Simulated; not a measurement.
# LaNb2O2: from a guess to a relaxed structure

The task: take a trial cell of LaNb2O2 to zero force and stress.

Method: DFT PBE, scalar-relativistic, plane waves, PAW.

2 further runs of the same task are left out: 1 that didn't finish, 1 set aside as unsound or not needed.

### 1 Starting point

Symmetry: P6/mmm, No. 191, hexagonal system. The conventional cell has a = 4.506 Å, b = 4.506 Å, c = 5.344 Å, α = 90.00°, β = 90.00°, γ = 120.00°. La (site symmetry 6/mmm) is surrounded by 2 O at 2.03 Å. Nb (site symmetry -6m2) is surrounded by 3 Nb at 2.60 Å and 6 O at 2.68 Å. O (site symmetry 6mm) has 1 O at 1.29 Å as nearest neighbours.

Structure file:

```xyz
5
Lattice="4.5061 0.0000 0.0000 -2.2531 3.9024 0.0000 0.0000 0.0000 5.3444" Properties=species:S:1:pos:R:3 pbc="T T T"
La    0.0000    0.0000    0.0000
Nb    0.0000    2.6016    2.6722
Nb    2.2531    1.3008    2.6722
O     0.0000    0.0000    3.3181
O     0.0000    0.0000    2.0263
```

Recipe of the guess: random cell by space group and Wyckoff sites (P6/mmm, No. 191). Its size is a rough estimate.

### 2 Probe: one point on a coarse mesh

input.yaml

```yaml
crystal:
  lattice:
    - [4.50610767, 0.0, 0.0]
    - [-2.25305383, 3.90240371, 0.0]
    - [0.0, 0.0, 5.34437606]
  atoms:
    - { symbol: La, position: [0.0, 0.0, 0.0] }
    - { symbol: Nb, position: [0.33333333, 0.66666667, 0.5] }
    - { symbol: Nb, position: [0.66666667, 0.33333333, 0.5] }
    - { symbol: O, position: [0.0, 0.0, 0.62086047] }
    - { symbol: O, position: [0.0, 0.0, 0.37913953] }
basis:
  ecutwfc: 420
kpoints:
  mp_grid: { grid: [6, 6, 4] }
hamiltonian:
  xc: pbe
scf:
  occupations: { method: gaussian, width: 0.1 }
  lower_state_search: "off"
output:
  forces: true
  stress: true
  eigenvalues: true
```

Run with:

```
> dft run input.yaml --threads 1 --pin off --max-ram 2560MiB --backend cpu --events-out ev --progress --plain --runs-dir out
```

The program printed, shortened:

```text
Warning: RAYON_NUM_THREADS=1 ignored (pool sized by the plan → 1); use --threads N
[...]
Pseudopotentials: kind: paw
Pseudopotential: La, paw, valence charge 11, recommended cutoff 420 eV (normal), La.paw
Pseudopotential: Nb, paw, valence charge 13, recommended cutoff 420 eV (normal), Nb.paw
Pseudopotential: O, paw, valence charge 6, recommended cutoff 420 eV (normal), O.paw
Functional definition: PBE
[...]
Crystal: 5 atoms, lattice volume = 93.979 Å³
Basis set: ecut = 420 eV, 1847 PW (Γ), exchange–correlation on 64×64×72 points (8 copies of the dense FFT grid, shifted against one another)
Bands: 30, of which v1, the nominal top of the filled ones, is band 25 counted from 1 (24 counted from 0)
Symmetry: 24 space group operations
Space group: P6/mmm (ITA 191), of the structure as read, at distance tolerance 4.5e-5 Å
k-points: 21 of 144
[...]
SCF iter   1: F=—  HF=-16481.543707 eV  |F-HF|=—  |Δ(HF+E_count)|=         —  Δρ=1.10e-2  dr2=1.81e-1  ethr=1.77e-3  ⟨swp⟩=5.8  Hψ=2646  notcnv=0
[...]
SCF iter   8: F=-16481.514794 eV  HF=-16481.514794 eV  |F-HF|=9.48e-9  |Δ(HF+E_count)|=   7.14e-9  Δρ=3.52e-6  dr2=2.65e-8  ethr=2.04e-10  ⟨swp⟩=11.2  Hψ=3024  notcnv=0
[...]
SCF converged after 8 iterations
Free energy (F): -16481.514794 eV
[...]
E sigma→0 (E₀):  -16481.497222 eV
Entropy (-TS):   -0.035144 eV (-7.029 meV/atom)
Fermi energy:    12.427663 eV
[...]
--- Forces (eV/Å), atoms counted from 1 ---
  atom   1  La    -0.00000000    -0.00000000     0.00000000
  atom   2  Nb    -0.00000000    -0.00000000     0.00000000
  atom   3  Nb     0.00000000     0.00000000     0.00000000
  atom   4  O      0.00000000     0.00000000     1.27522958
  atom   5  O      0.00000000     0.00000000    -1.27522958
[...]
--- Stress (GPa, compression-positive) ---
        7.694446       0.000000       0.000000
        0.000000       7.694446       0.000000
        0.000000       0.000000      40.813453
  P = ⅓ Tr σ = 18.7341 GPa (187.341 kbar)
--- Band table (eV; the first three rows and the last of 21) ---
[...]
```

Run time: 7.6 s. Hardware: 1 thread of Intel Xeon at 2.50GHz (Skylake/Cascade Lake), shared host; peak memory 0.41 GiB.

The probe gives pressure 18.7 GPa, largest force 1.28 eV/Å, gap on this mesh none (metal). A cheap, loose relaxation comes first.

### 3 Rough relaxation on the coarse mesh

Changes to input.yaml since step 2:

```diff
@@ -24 +24,9 @@
   eigenvalues: true
+  populations: true
+magnetization:
+  spin_polarized: true
+relax:
+  adjacent_minimum: "off"
+  f_tol: 0.04
+  max_steps: 70
+  cell: { stress_tol: 0.4 }
```

Run with:

```
> dft run input.yaml --threads 1 --pin off --max-ram 2560MiB --backend cpu --events-out ev --progress --plain --runs-dir out
```

The program printed:

```text
Warning: RAYON_NUM_THREADS=1 ignored (pool sized by the plan → 1); use --threads N
La: projections on atomic orbitals take those of the free atom [Kr 4d10] 4f0 5s2 5p6 5d1 6s2, of charge +0.00 (hamiltonian.pseudopotentials.projection_atoms); the dataset's partial waves leave at most 1.9e-5 of an orbital's norm unspanned inside its sphere
band count auto-derived: 33 (N_el = 49.0; filled up to band 25; 30 by the electrons, moments and atoms)
Engine: dft, x86_64-unknown-linux-gnu
[... 5 set-up lines as earlier in the session ...]
  parameter kappa = 0.804
  parameter beta = 0.06672455060314922
  exchange = pbe_x(kappa = kappa, mu = beta*pi^2/3)
  correlation = pbe_c(beta = beta)
Crystal: 5 atoms, lattice volume = 93.979 Å³
Basis set: ecut = 420 eV, 1847 PW (Γ), exchange–correlation on 64×64×72 points (8 copies of the dense FFT grid, shifted against one another)
Bands: 33, of which v1, the nominal top of the filled ones, is band 25 counted from 1 (24 counted from 0)
[... 2 set-up lines as earlier in the session ...]
k-points: 21 of 144
Non-local potential: La, projectors of the file, l = 0: 3, l = 1: 2, l = 2: 2, l = 3: 3
Non-local potential: Nb, projectors of the file, l = 0: 3, l = 1: 2, l = 2: 2, l = 3: 1
Non-local potential: O, projectors of the file, l = 0: 2, l = 1: 2, l = 2: 1
PAW form: soft (Blöchl's): semilocal exchange-correlation on the pseudo side does not see the compensation charge
PAW one-centre angular grid: La, 590 points (default); XC on 64 Gauss nodes
PAW one-centre angular grid: Nb, 590 points (default); XC on 64 Gauss nodes
PAW one-centre angular grid: O, 110 points (default); XC on 64 Gauss nodes
Initial density: superposition of atomic densities (chi_scale 0.1, normalization cell, long waves kept (reshape's long-wave potential 0.04 eV rms))
Initial wavefunctions: pseudopotential atomic-orbital guess
Functional: x = pbe(κ = 0.804, μ = 0.2195149727645171), c = pbe(β = 0.06672455060314922)
SCF iter   1: F=—  HF=-16494.451953 eV  |F-HF|=—  |Δ(HF+E_count)|=         —  Δρ=1.11e-1 (↑1.11e-1 ↓1.11e-1)  dr2=8.40e1  dr2_m=0.00e0  M=0.000 μB ∫|m|=0.000 μB  β_m=0.30  ethr=3.10e-3  ⟨swp⟩=5.4  Hψ=2527  notcnv=0
preconditioner: auto → Kerker (q_TF=auto, 2.448 Å⁻¹)  [metal: Δε(μ)=0.005 eV  Ē_g=7.577 eV  σ=0.100 eV  W_gap=0.03  n_scr=22 (ndim 8)  ℏωp=20.8 eV  f_vac=0.000  D(μ)=6.93/eV (n_scr^D=84)]
spin=Collinear: Kerker preconditioning applied to the charge; magnetization (m = ρ↑ − ρ↓) channel mixes plain (no charge-response kernel on spin).
SCF iter   2: F=—  HF=-16483.608054 eV  |F-HF|=—  |Δ(HF+E_count)|=    1.08e1  Δρ=3.55e-2 (↑3.55e-2 ↓3.55e-2)  dr2=8.43e0  dr2_m=0.00e0  M=0.000 μB ∫|m|=0.000 μB  β_m=0.34  ethr=3.10e-3  ⟨swp⟩=4.2  Hψ=1933  notcnv=0  defer=40
SCF iter   3: F=—  HF=-16482.257059 eV  |F-HF|=—  |Δ(HF+E_count)|=    1.35e0  Δρ=2.32e-2 (↑2.32e-2 ↓2.32e-2)  dr2=2.39e0  dr2_m=0.00e0  M=0.000 μB ∫|m|=0.000 μB  β_m=0.57  ethr=3.10e-3  ⟨swp⟩=3.4  Hψ=1359  notcnv=0  defer=49
SCF iter   4: F=—  HF=-16478.101421 eV  |F-HF|=—  |Δ(HF+E_count)|=    4.16e0  Δρ=4.62e-2 (↑4.61e-2 ↓4.62e-2)  dr2=4.53e-1  dr2_m=1.79e0  M=5.663 μB ∫|m|=5.663 μB  ethr=3.10e-3  ⟨swp⟩=4.2  Hψ=1467  notcnv=0  defer=52
Mixer restart at iter 4: flushing history
SCF iter   5: F=—  HF=-16480.913499 eV  |F-HF|=—  |Δ(HF+E_count)|=         —  Δρ=1.97e-2 (↑1.75e-2 ↓1.97e-2)  dr2=1.51e-1  dr2_m=2.70e-1  M=3.279 μB ∫|m|=3.279 μB  β_m=0.57  ethr=9.24e-4  ⟨swp⟩=6.3  Hψ=4105  notcnv=0  defer=87
SCF iter   6: F=—  HF=-16481.165976 eV  |F-HF|=—  |Δ(HF+E_count)|=   2.52e-1  Δρ=1.37e-2 (↑1.32e-2 ↓1.37e-2)  dr2=8.60e-2  dr2_m=1.46e-1  M=2.565 μB ∫|m|=2.567 μB  β_m=0.68  ethr=3.09e-4  ⟨swp⟩=3.0  Hψ=2064  notcnv=0  defer=97
SCF iter   7: F=—  HF=-16481.492858 eV  |F-HF|=—  |Δ(HF+E_count)|=   3.27e-1  Δρ=6.87e-3 (↑4.93e-3 ↓6.87e-3)  dr2=4.45e-2  dr2_m=1.62e-2  M=1.340 μB ∫|m|=1.359 μB  β_m=0.71  ethr=1.75e-4  ⟨swp⟩=3.8  Hψ=2759  notcnv=0  defer=98
SCF iter   8: F=—  HF=-16481.518718 eV  |F-HF|=—  |Δ(HF+E_count)|=   2.59e-2  Δρ=2.41e-3 (↑1.42e-3 ↓2.41e-3)  dr2=3.27e-3  dr2_m=2.12e-3  M=1.008 μB ∫|m|=1.062 μB  β_m=0.86  ethr=9.08e-5  ⟨swp⟩=2.7  Hψ=2347  notcnv=0  defer=100
SCF iter   9: F=—  HF=-16481.521981 eV  |F-HF|=—  |Δ(HF+E_count)|=   3.26e-3  Δρ=1.01e-3 (↑8.47e-4 ↓1.01e-3)  dr2=6.59e-4  dr2_m=6.30e-4  M=0.992 μB ∫|m|=1.034 μB  β_m=0.93  ethr=6.68e-6  ⟨swp⟩=2.3  Hψ=2736  notcnv=0  defer=91
SCF iter  10: F=—  HF=-16481.523495 eV  |F-HF|=—  |Δ(HF+E_count)|=   1.51e-3  Δρ=3.80e-4 (↑3.80e-4 ↓2.95e-4)  dr2=1.08e-4  dr2_m=7.87e-5  M=0.910 μB ∫|m|=0.955 μB  β_m=0.96  ethr=1.35e-6  ⟨swp⟩=2.2  Hψ=2368  notcnv=0  defer=91
SCF iter  11: F=—  HF=-16481.523638 eV  |F-HF|=—  |Δ(HF+E_count)|=   1.43e-4  Δρ=1.53e-4 (↑1.22e-4 ↓1.53e-4)  dr2=2.17e-5  dr2_m=1.18e-5  M=0.883 μB ∫|m|=0.924 μB  β_m=0.98  ethr=2.20e-7  ⟨swp⟩=2.4  Hψ=2379  notcnv=0  defer=88
SCF iter  12: F=—  HF=-16481.523521 eV  |F-HF|=—  |Δ(HF+E_count)|=   1.17e-4  Δρ=6.02e-5 (↑6.02e-5 ↓4.88e-5)  dr2=8.71e-6  dr2_m=1.11e-6  M=0.872 μB ∫|m|=0.910 μB  β_m=0.99  ethr=4.43e-8  ⟨swp⟩=2.2  Hψ=2287  notcnv=0  defer=88
SCF iter  13: F=—  HF=-16481.523523 eV  |F-HF|=—  |Δ(HF+E_count)|=   2.59e-6  Δρ=2.19e-5 (↑1.26e-5 ↓2.19e-5)  dr2=1.38e-6  dr2_m=1.96e-7  M=0.872 μB ∫|m|=0.908 μB  β_m=1.00  ethr=1.78e-8  ⟨swp⟩=2.1  Hψ=1760  notcnv=0  defer=88
SCF iter  14: F=—  HF=-16481.523524 eV  |F-HF|=—  |Δ(HF+E_count)|=   4.22e-7  Δρ=6.84e-6 (↑6.30e-6 ↓6.84e-6)  dr2=1.45e-7  dr2_m=2.47e-8  M=0.870 μB ∫|m|=0.905 μB  β_m=1.00  ethr=2.81e-9  ⟨swp⟩=2.2  Hψ=2019  notcnv=0  defer=88
iter 15 did not close the SCF: its close was put off for a magnetic moment that had not settled (scf_convergence_deferred on its scf_iter line)
SCF iter  15: F=-16481.523524 eV  HF=-16481.523524 eV  |F-HF|=1.36e-9  |Δ(HF+E_count)|=   4.62e-8  Δρ=1.80e-6 (↑1.64e-6 ↓1.80e-6)  dr2=6.96e-9  dr2_m=1.58e-9  M=0.869 μB ∫|m|=0.904 μB  β_m=1.00  ethr=2.04e-10  ⟨swp⟩=13.9  Hψ=7867  notcnv=0
iter 16 did not close the SCF: its close was put off until two iterations running show no level that it waits for move by more than its bar (scf_convergence_deferred on its scf_iter line)
SCF iter  16: F=-16481.523524 eV  HF=-16481.523524 eV  |F-HF|=1.67e-10  |Δ(HF+E_count)|=   6.20e-9  Δρ=2.83e-7 (↑2.80e-7 ↓2.83e-7)  dr2=1.66e-10  dr2_m=2.99e-11  M=0.869 μB ∫|m|=0.904 μB  β_m=1.00  ethr=1.42e-11  ⟨swp⟩=1.9  Hψ=3788  notcnv=0
SCF iter  17: F=-16481.523524 eV  HF=-16481.523524 eV  |F-HF|=7.28e-12  |Δ(HF+E_count)|=  2.55e-10  Δρ=8.15e-8 (↑7.84e-8 ↓8.15e-8)  dr2=1.39e-11  dr2_m=3.10e-12  M=0.869 μB ∫|m|=0.904 μB  ethr=1.00e-12  ⟨swp⟩=1.0  Hψ=3228  notcnv=0
the search or the solves at the SCF's close seem to have found levels that the self-consistency loop had missed (the run counts 1). By its estimate they hold under 1e-12 electrons; where the run keeps them, the occupations were computed again with them
SCF 1 converged in 17 iterations: F = -16481.523524 eV  dr2 = 1.39e-11
relax step   1: F+E_penalty+E_count = -16481.52352365 eV  Δ(F+E_penalty+E_count) = +0.000e0 eV  max|allowed force component| = 1.331e0 eV/Å  Δτ_max = 0.0000 Å  P = +18.820 GPa  Ω = 93.979 Å³  (17 SCF iters, dr2 threshold 1.00e-7 eV, accepted)
[... from here on, the SCF cycles and remarks between the steps are left out ...]
relax step   2: F+E_penalty+E_count = -16482.34267008 eV  Δ(F+E_penalty+E_count) = -8.191e-1 eV  max|allowed force component| = 1.042e0 eV/Å  Δτ_max = 0.0110 Å  P = +6.259 GPa  Ω = 101.481 Å³  energy of the carried Pulay correction = -1.248e-2 eV  (10 SCF iters, dr2 threshold 5.00e-7 eV, accepted)
relax step   3: F+E_penalty+E_count = -16482.48772790 eV  Δ(F+E_penalty+E_count) = -1.451e-1 eV  max|allowed force component| = 4.686e-1 eV/Å  Δτ_max = 0.0011 Å  P = +1.488 GPa  Ω = 105.176 Å³  energy of the carried Pulay correction = -1.829e-2 eV  (10 SCF iters, dr2 threshold 5.00e-7 eV, accepted)
relax step   4: F+E_penalty+E_count = -16482.50437087 eV  Δ(F+E_penalty+E_count) = -1.664e-2 eV  max|allowed force component| = 1.364e-1 eV/Å  Δτ_max = 0.0012 Å  P = +0.139 GPa  Ω = 106.080 Å³  energy of the carried Pulay correction = -1.967e-2 eV  (9 SCF iters, dr2 threshold 5.00e-7 eV, accepted)
relax step   5: F+E_penalty+E_count = -16482.50555085 eV  Δ(F+E_penalty+E_count) = -1.180e-3 eV  max|allowed force component| = 2.463e-2 eV/Å  Δτ_max = 0.0008 Å  P = -0.025 GPa  Ω = 106.048 Å³  energy of the carried Pulay correction = -1.962e-2 eV  (8 SCF iters, dr2 threshold 5.00e-7 eV, accepted)
relax step   6: F+E_penalty+E_count = -16482.53788911 eV  Δ(F+E_penalty+E_count) = -3.234e-2 eV  max|allowed force component| = 7.391e-3 eV/Å  Δτ_max = 0.0000 Å  P = +0.414 GPa  Ω = 106.048 Å³  stress off target by 5.05e-1 GPa  SCF on the basis re-selected at this cell (its energy is not comparable with the rows above)  (6 SCF iters)
relax step   7: F+E_penalty+E_count = -16482.53772965 eV  Δ(F+E_penalty+E_count) = +1.595e-4 eV  max|allowed force component| = 3.535e-3 eV/Å  Δτ_max = 0.0004 Å  P = +0.018 GPa  Ω = 106.583 Å³  energy of the carried Pulay correction = -8.564e-4 eV  (5 SCF iters, dr2 threshold 5.00e-7 eV, accepted)
relax step   8: F+E_penalty+E_count = -16482.53845641 eV  Δ(F+E_penalty+E_count) = -7.268e-4 eV  max|allowed force component| = 3.646e-3 eV/Å  Δτ_max = 0.0000 Å  P = +0.023 GPa  Ω = 106.583 Å³  stress off target by 2.55e-2 GPa  SCF on the basis re-selected at this cell (its energy is not comparable with the rows above)  (6 SCF iters)
basis re-selected at this cell: Δ(F+E_penalty+E_count) = -7.268e-4 eV, ΔP = +0.005 GPa vs the last step (what re-selecting the basis moved, of the pressure what is left beyond the Pulay correction that the steps carried, after the strain that the cell walked since its last selection, with what the two solves' SCF thresholds leave and, on support functions, any second-order correction that the steps lacked; it is no measure of the basis error at this ecutwfc). This SCF's stress stands 2.55e-2 GPa from its target on what of the cell is left free (relax.cell.stress_tol is 4.00e-1 GPa) and its largest allowed force component is 3.65e-3 eV/Å (relax.f_tol is 4.00e-2 eV/Å): within both
SCF converged after 6 iterations
Magnetization: 1.0436 μB (25.0218 up, 23.9782 down)
Absolute magnetization: 1.0844 μB (∫|ρ↑−ρ↓|, with the PAW one-centre terms)
Spin contamination: 0.0163 ħ² per cell (⟨S²⟩ above its minimum at these occupations)
Per-site moments (μB) at R_I (Å): [(-0.0025763250565506196, 0.9162766430528384), (0.33773745426857893, 1.0943573638967086), (0.3377374542685789, 1.0943573638967086), (0.024883751649742037, 0.5717487209104937), (0.02488375164974206, 0.5717487209104937)]
Free energy (F): -16482.538456 eV
Harris-Foulkes:  -16482.538456 eV  (|F-HF|=3.75e-10)
Internal energy: -16482.510211 eV  (E = F + TS)
E sigma→0 (E₀):  -16482.524334 eV
Entropy (-TS):   -0.028246 eV (-5.649 meV/atom)
Fermi energy:    10.785992 eV
--- Per-component energies (eV) ---
  E_band       = -385.638202
  E_kinetic    = 1326.249546
  E_local      = -4021.368497  (includes V_loc(G=0)·N_el)
  E_nonlocal   = 440.492303
  E_hartree    = 1487.356390
  E_xc         = -631.702406
  E_vxc        = -753.531334  (∫ρ·V_xc dr)
  E_paw        = -11881.002985  (= ΣΔE_a)
  E_vpaw       = -352.197598  (= ΣTr[D̂ρ^β])
  E_aug_tail   = 0.004626  (compensation charges beyond the density's cutoff)
  E_ewald      = -3202.539188
  E_smearing   = -0.028246  (= −TS)
  E_closure    = -0.000000  (closes the sum)
  Σ components = -16482.538456   (vs F -16482.538456, Δ=0.00e0)
--- Forces (eV/Å), atoms counted from 1 ---
  atom   1  La    -0.00000000    -0.00000000     0.00000000
  atom   2  Nb     0.00000000    -0.00000000     0.00000000
  atom   3  Nb    -0.00000000     0.00000000     0.00000000
  atom   4  O      0.00000000    -0.00000000    -0.00364604
  atom   5  O      0.00000000     0.00000000     0.00364604
  max |Σ_I F_I| component: 9.25e-18 eV/Å
--- Stress (GPa, compression-positive) ---
        0.025529       0.000000      -0.000000
        0.000000       0.025529      -0.000000
       -0.000000      -0.000000       0.018022
  P = ⅓ Tr σ = 0.0230 GPa (0.230 kbar)
--- Band table (eV; the first three rows and the last of 42) ---
  k-point 0 ↑: bands = ["-43.9335", "-43.5757", "-22.2540", "-20.4550", "-20.4550", "-20.1199", "-19.8015", "-19.3427", "-19.3427", "-14.6223", "-9.0481", "-5.7583", "-5.7583", "-3.3108", "0.6743", "2.4162", "2.4162", "6.6285", "6.6285", "7.6647", "9.3267", "9.9590", "9.9590", "11.0293", "11.0293", "11.6155", "12.0190", "12.4976", "12.4976", "12.6657", "12.6657", "12.7148", "12.7251"]
[... 3 lines left out ...]
--- Relaxed structure (6 steps of the walk, 6 accepted, 2 SCFs on fresh bases) ---
  F+E_penalty+E_count = -16482.53845641 eV   max|allowed force component| = 3.646e-3 eV/Å   (the final SCF, on the basis selected at the relaxed cell)
  cell:  # Å, volume = 106.5829 Å³
    - [4.595109226439374, -2.943768358735691e-9, 0.0]
    - [-2.2975546106703084, 3.979481324732643, 0.0]
    - [0.0, 0.0, 5.828610926099807]
  atoms:
    - { symbol: La, position: [2.9817463842295445e-35, 5.140875166234117e-36, 1.2172072028391334e-20] }
    - { symbol: Nb, position: [0.33333333333333326, 0.6666666666666665, 0.5] }
    - { symbol: Nb, position: [0.6666666666666666, 0.33333333333333326, 0.5] }
    - { symbol: O, position: [4.353438247441249e-35, 1.0024706534365617e-34, 0.6189011861326139] }
    - { symbol: O, position: [-1.6990194849094475e-35, -1.9021238046023295e-35, 0.38109881386738614] }
--- Löwdin populations: 5 sites ---
  site symbol       q [e]    m [muB]
     0     La     10.6239    -0.0208
     1     Nb     12.8741     0.4926
     2     Nb     12.8741     0.4926
     3      O      6.2303     0.0337
     4      O      6.2303     0.0337
  spilling = 0.003411 (of n_electrons = 49.000000)
```

Wall time 2.6 min (1 thread of Intel Xeon at 2.50GHz (Skylake/Cascade Lake), shared host); peak memory 0.51 GiB.

Step by step:

| step | E - E(step 1) (eV/cell) | largest force component (eV/Å) | pressure (GPa) | volume (Å³) |
| --- | --- | --- | --- | --- |
| 1 | 0.0000 | 1.3310 | 18.82 | 93.98 |
| 2 | -0.8191 | 1.0417 | 6.26 | 101.48 |
| 3 | -0.9642 | 0.4686 | 1.49 | 105.18 |
| 4 | -0.9808 | 0.1364 | 0.14 | 106.08 |
| 5 | -0.9820 | 0.0246 | -0.02 | 106.05 |
| 6 | -1.0144 | 0.0074 | 0.41 | 106.05 |
| 7 | -1.0142 | 0.0035 | 0.02 | 106.58 |
| 8 | -1.0149 | 0.0036 | 0.02 | 106.58 |

Step 1 is the start. Steps 6, 8 each repeat the geometry before them on a plane-wave basis chosen anew, so the energy can jump there without any move.

|  | before | after | change |
| --- | --- | --- | --- |
| a (Å) | 4.506 | 4.595 | +2.0 % |
| b (Å) | 4.506 | 4.595 | +2.0 % |
| c (Å) | 5.344 | 5.829 | +9.1 % |
| volume (Å³/atom) | 18.80 | 21.32 | +13.4 % |
| shortest distance (Å) | 1.292 | 1.386 | +7.3 % |
| space group (0.01 Å) | P6/mmm | P6/mmm | same |


Forces and stress were held to the start's 24 operations: a distortion of lower symmetry was not tested.

Per atom:

| atom | moment in the atom's sphere (μB) | Löwdin electrons |
| --- | --- | --- |
| La1 | 0.00 | 10.62 |
| Nb2 | 0.34 | 12.87 |
| Nb3 | 0.34 | 12.87 |
| O4 | 0.02 | 6.23 |
| O5 | 0.02 | 6.23 |

The Löwdin counts miss 0.17 of the 49 electrons, which the atomic orbitals do not span, so they are no charges.

(Part 1 of 2 ends here.)
